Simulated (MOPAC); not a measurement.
# CH6BNSeSi (SMILES [SiH3]B1NC1[SeH]) at AM1

What is the vertical ionisation energy of CH6BNSeSi at AM1? 

Program for the calculation: MOPAC 23.2.5.

9 further runs of the same task are left out: 1 that didn't finish, 8 set aside as unsound or not needed.

### 1 Starting point

CH6BNSeSi: 11 atoms, total charge 0, spin state singlet. As SMILES, `[SiH3]B1NC1[SeH]`. The shape was relaxed beforehand at AM1. This is one conformer, not always the lowest.

Bond lengths: Si1–B2 1.814 Å, B2–N3 1.321 Å, B2–C4 1.576 Å, N3–C4 1.422 Å, C4–Se5 1.931 Å, Si1–H6 1.462 Å, Si1–H7 1.462 Å, Si1–H8 1.462 Å, N3–H9 0.974 Å, C4–H10 1.100 Å, Se5–H11 1.421 Å. Some angles: Si1–B2–N3 150.3°, Si1–B2–C4 151.7°, N3–B2–C4 58.0°, B2–N3–C4 70.0°, B2–C4–N3 52.0°, B2–C4–Se5 122.1°, N3–C4–Se5 118.3°, B2–Si1–H6 109.0°, B2–Si1–H7 109.0°, B2–Si1–H8 110.8°.

### 2 The harmonic vibrations at AM1

Contents of job.mop:

```
am1 thermo(298,398,100) force threads=1 aux(precision=6)
CH6BNSeSi frequencies
[SiH3]B1NC1[SeH]
Si -1.776133 1 0.031444 1 0.597342 1
B 0.021644 1 0.124660 1 0.375783 1
N 1.244746 1 -0.148630 1 0.793320 1
C 1.298876 1 0.565960 1 -0.434420 1
Se 1.887993 1 -0.374128 1 -2.015033 1
H -2.318094 1 1.388003 1 0.663360 1
H -2.359631 1 -0.676986 1 -0.541104 1
H -2.110792 1 -0.680382 1 1.829809 1
H 1.891748 1 -0.546104 1 1.402518 1
H 1.746616 1 1.569622 1 -0.478785 1
H 0.780405 1 -1.262162 1 -2.065582 1
```

Run with:

```
$ mopac job.mop
```

job.out:

```text
MOPAC v23.2.5
AM1 CALCULATION RESULTS
[...]
           Empirical Formula: C H6 N Si B Se  =    11 atoms
      MOLECULAR POINT GROUP   :   C1
[...]
 DIPOLE           X         Y         Z       TOTAL
 POINT-CHG.    -2.019     0.787    -0.599     2.248
 HYBRID         0.897     1.065    -0.183     1.404
 SUM           -1.122     1.852    -0.782     2.302
          GRADIENT NORM =   0.00704
[...]
         ENERGY IS NOT MEANINGFULL. ZERO POINT ENERGY PRINTED
[...]
 FREQUENCY           -20.93         Si 1 -- H  6         +29.1% (-99.9%)      0.2%
[...]
 FREQUENCY            84.50         Si 1 -- B  2         +17.2% (493.7%)      4.6%
[...]
 FREQUENCY          2244.67         Si 1 -- H  8         +87.9% ( 93.4%)     99.9%
[...]
 FREQUENCY          2244.76         Si 1 -- H  7         +56.3% ( 75.5%)     98.6%
[...]
 FREQUENCY          3132.79         C  4 -- H 10         +96.7% (100.0%)     99.9%
[...]
 FREQUENCY          3591.95         N  3 -- H  9         +97.3% ( 99.9%)    100.0%
[...]
   TEMP. (K)   PARTITION FUNCTION   H.O.F.    ENTHALPY  HEAT CAPACITY ENTROPY
                                   KCAL/MOL   CAL/MOLE    CAL/K/MOL  CAL/K/MOL
 298.00  VIB.     0.3243D+03                  3233.0656    20.8065    22.3384
         ROT.     0.3637D+06                   888.2803     2.9808    28.4252
         INT.     0.1179D+09                  4121.3459    23.7873    50.7635
         TRA.     0.1775D+28                  1480.4672     4.9680    40.9228
         TOT.                       44.967    5601.8130    28.7553    91.6864
 298.00  VIB.     0.3243D+03                  3233.0656    20.8065    22.3384
         ROT.     0.3637D+06                   888.2803     2.9808    28.4252
[...]
           FORCE CONSTANT IN CARTESIAN COORDINATES (Millidynes/A)
    ATOM   CHEMICAL       X               Y               Z
   NUMBER   SYMBOL  FORCE CONSTANT  FORCE CONSTANT  FORCE CONSTANT
      1      Si        4.104714        4.289167        4.293398
      2       B       14.749660        3.720264        1.179513
      3       N       10.226003       14.884291        0.923194
      4       C        6.867803        9.738913        5.055239
      5      Se        2.223322        0.977574        2.651778
      6       H        0.503144        0.845823        1.997792
      7       H        0.502143        0.816958        2.026268
      8       H        0.560808        2.564809        0.231041
      9       H        2.661454        5.165623        0.161059
     10       H        1.464403        1.668421        3.477048
[...]
 * JOB ENDED NORMALLY *
[...]
```

Wall time 0.18 s (1 thread of Arm Neoverse V1, shared host).

### 3 The doublet cation: the energy at AM1

Contents of input.mop:

```
DISP CHARGE=1 UHF 1SCF AM1 AUX(PRECISION=9) THREADS=1
CH6BNSeSi

Si -1.776133 1 0.031444 1 0.597342 1
B 0.021644 1 0.124660 1 0.375783 1
N 1.244746 1 -0.148630 1 0.793320 1
C 1.298876 1 0.565960 1 -0.434420 1
Se 1.887993 1 -0.374128 1 -2.015033 1
H -2.318094 1 1.388003 1 0.663360 1
H -2.359631 1 -0.676986 1 -0.541104 1
H -2.110792 1 -0.680382 1 1.829809 1
H 1.891748 1 -0.546104 1 1.402518 1
H 1.746616 1 1.569622 1 -0.478785 1
H 0.780405 1 -1.262162 1 -2.065582 1
```

Run with:

```
$ mopac input.mop
```

input.out, cut to the lines that bear on the results:

```text
MOPAC v23.2.5
AM1 CALCULATION RESULTS
[...]
           Empirical Formula: C H6 N Si B Se  =    11 atoms
      MOLECULAR POINT GROUP   :   C1
[...]
     SCF FIELD WAS ACHIEVED
[...]
                              SUM =        210.62860 KCAL/MOL = FINAL HEAT OF FORMATION
          TOTAL ENERGY            =       -707.51922 EV
          ELECTRONIC ENERGY       =      -2451.41985 EV
          CORE-CORE REPULSION     =       1743.90063 EV
          COSMO AREA              =        150.19 SQUARE ANGSTROMS
          COSMO VOLUME            =        144.38 CUBIC ANGSTROMS
          IONIZATION POTENTIAL    =         13.284763 EV
          ALPHA SOMO LUMO (EV)    =        -13.285 -4.478
          BETA  SOMO LUMO (EV)    =        -13.759 -6.873
          NO. OF ALPHA ELECTRONS  =         14
          NO. OF BETA  ELECTRONS  =         13
          MOLECULAR WEIGHT        =        149.9206         POINT GROUP:  C1
[...]
                             CARTESIAN COORDINATES
   1   Si       -1.776133000     0.031444000     0.597342000
[...]
              NET ATOMIC CHARGES AND DIPOLE CONTRIBUTIONS
  ATOM NO.   TYPE          CHARGE      No. of ELECS.   s-Pop       p-Pop
    1         Si           0.822956        3.1770     0.82933     2.34771
    2          B          -0.045103        3.0451     1.31117     1.73394
    3          N          -0.307753        5.3078     1.46761     3.84015
    4          C          -0.520835        4.5208     1.31421     3.20662
    5         Se           1.205403        4.7946     1.94050     2.85410
    6          H          -0.124999        1.1250     1.12500
    7          H          -0.145651        1.1457     1.14565
    8          H          -0.130894        1.1309     1.13089
    9          H           0.270024        0.7300     0.72998
   10          H           0.149286        0.8507     0.85071
   11          H          -0.172435        1.1724     1.17243
 DIPOLE           X         Y         Z       TOTAL
 POINT-CHG.     2.078    -1.004    -3.241     3.979
 HYBRID         1.271    -0.096     0.972     1.603
 SUM            3.349    -1.100    -2.269     4.192
[...]
                    (S**2)  =    0.767041
[...]
 * JOB ENDED NORMALLY *
[...]
```

Wall time 0.04 s (1 thread of Arm Neoverse V1, shared host).

### 4 What came out

At AM1:

| quantity | value |
| --- | --- |
| run 2, AM1: heat of formation | 45.0 kcal/mol |
| run 2, AM1: lowest harmonic wavenumber | 21i cm⁻¹ (imaginary) |
| run 2, AM1: highest harmonic wavenumber | 3592 cm⁻¹ |
| doublet cation: total energy | -26.00085 Eh |
| doublet cation: HOMO energy (over α and β) | -13.29 eV |
| doublet cation: LUMO energy (over α and β) | -6.87 eV |
| doublet cation: heat of formation | 210.6 kcal/mol |
| doublet cation: ⟨S²⟩ | 0.767 |
| vertical ionisation energy (to the doublet cation) | 7.184 eV |

In words: Removing an electron at fixed nuclei costs 7.18 eV (166 kcal/mol). 1 mode is imaginary (lowest 21i cm⁻¹); so small a value may be numerical noise or a very soft motion.
